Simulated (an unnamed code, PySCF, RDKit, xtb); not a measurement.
# Solving CH4SbSe, step by step

Given the formula CH4SbSe (odd number of electrons) and nothing else, which arrangement of the atoms is the most stable in the gas at 298.15 K, and what are its properties?

Plan: many cheap relaxations first (GFN2-xTB), then density-functional screening, relaxation at PBE0-D3(BJ)/def2-SVP, vibrations and a final energy. The numbers are computed, not measured.

9 further runs of the same task are left out: 1 that didn't finish, 8 set aside as unsound or not needed.

**1. Candidates**

All bonding patterns within simple valence rules are listed by program: one Lewis structure each, at most two rings and one unusual centre or charged pair. O–O, O–halogen and N–halogen bonds and N–N–N chains are not drawn. That gives 22 candidates.

c145 C[SeH]=[Sb]; c307 C[Se][SbH]; c351 [CH2][SbH2+][Se-]; c378 [CH2]1[Se][SbH2]1; c400 [SeH2][CH]=[SbH]; c476 [Se]=[CH][SbH3]; c483 [SeH2][C-]=[SbH2+]; c496 [CH2]=[Sb][SeH2]; c547 C=[SeH][SbH]; c591 [SeH]#[C][SbH3]; c604 [CH3][SbH][Se]; c649 C#[Se][SbH3]; c672 [Se][CH2][SbH2]; c678 [SeH][CH2][SbH]; c724 [CH2][Se][SbH2]; c816 [CH2][SbH][SeH]; c829 [CH3][Sb][SeH]; c860 [CH]=[SeH][SbH2]; c870 [CH]1=[SeH][SbH2]1; c898 [CH]#[SbH][SeH2]; c903 [CH2]1[SeH][SbH]1; c957 [SeH][CH][SbH2].

Candidates are built by distance geometry, with a force field where one applies, in up to four conformers (letters a to d). 15 starts with atoms placed at random are added, to find patterns that the rules miss.

**Question.** With final energies at CCSD(T)/def2-SVP + MP2/def2-TZVPP - MP2/def2-SVP, which structure will this search put lowest in free energy, and by what margin?

| quantity | value |
| --- | --- |
| lowest structure found | [CH3][Sb][SeH], doublet, Cs |
| next finalist | C[Se][SbH], doublet, 6.2 kcal/mol higher in G |
| share at equilibrium, among the finalists | 100.0 % |
| harmonic wavenumbers, lowest and highest (PBE0-D3(BJ)/def2-SVP) | 69 and 3190 cm⁻¹ |
| rotational constants, same geometry | 0.2422, 0.04849, 0.04072 cm⁻¹ |
| dipole moment (PBE0/def2-TZVPD) | 1.79 D |
| HOMO energy (highest over α and β) (PBE0/def2-TZVPD) | -5.48 eV |
| LUMO energy (lowest over α and β) (PBE0/def2-TZVPD) | -2.64 eV |
| lowest excitation (TD-B3LYP/def2-SVPD) | 2.49 eV (f = 0.001) |
| strongest of the states computed, same level | 3.10 eV (f = 0.030) |
| vertical ionisation energy (to the singlet cation) | 7.40 eV |
| vertical electron affinity | 0.98 eV |
| vertical quartet less doublet | +4.17 eV |

`[CH3][Sb][SeH]` comes out lowest. The margin of 6.2 kcal/mol over the next finalist is beyond the usual error of the last level; it says nothing of structures that weren't ranked. GFN2-xTB, HF/STO-3G, r2SCAN-D4/def2-SVP, PBE0-D3(BJ)/def2-SVP, HF/def2-SVP and MP2/def2-SVP already put its bonding pattern lowest among the structures in one piece. Spin-orbit coupling, which matters for elements this heavy, is left out. Lowest found is not proven lowest: the search is finite, and each finalist counts with one conformer. Patterns outside the rules of the enumeration were met only by chance.
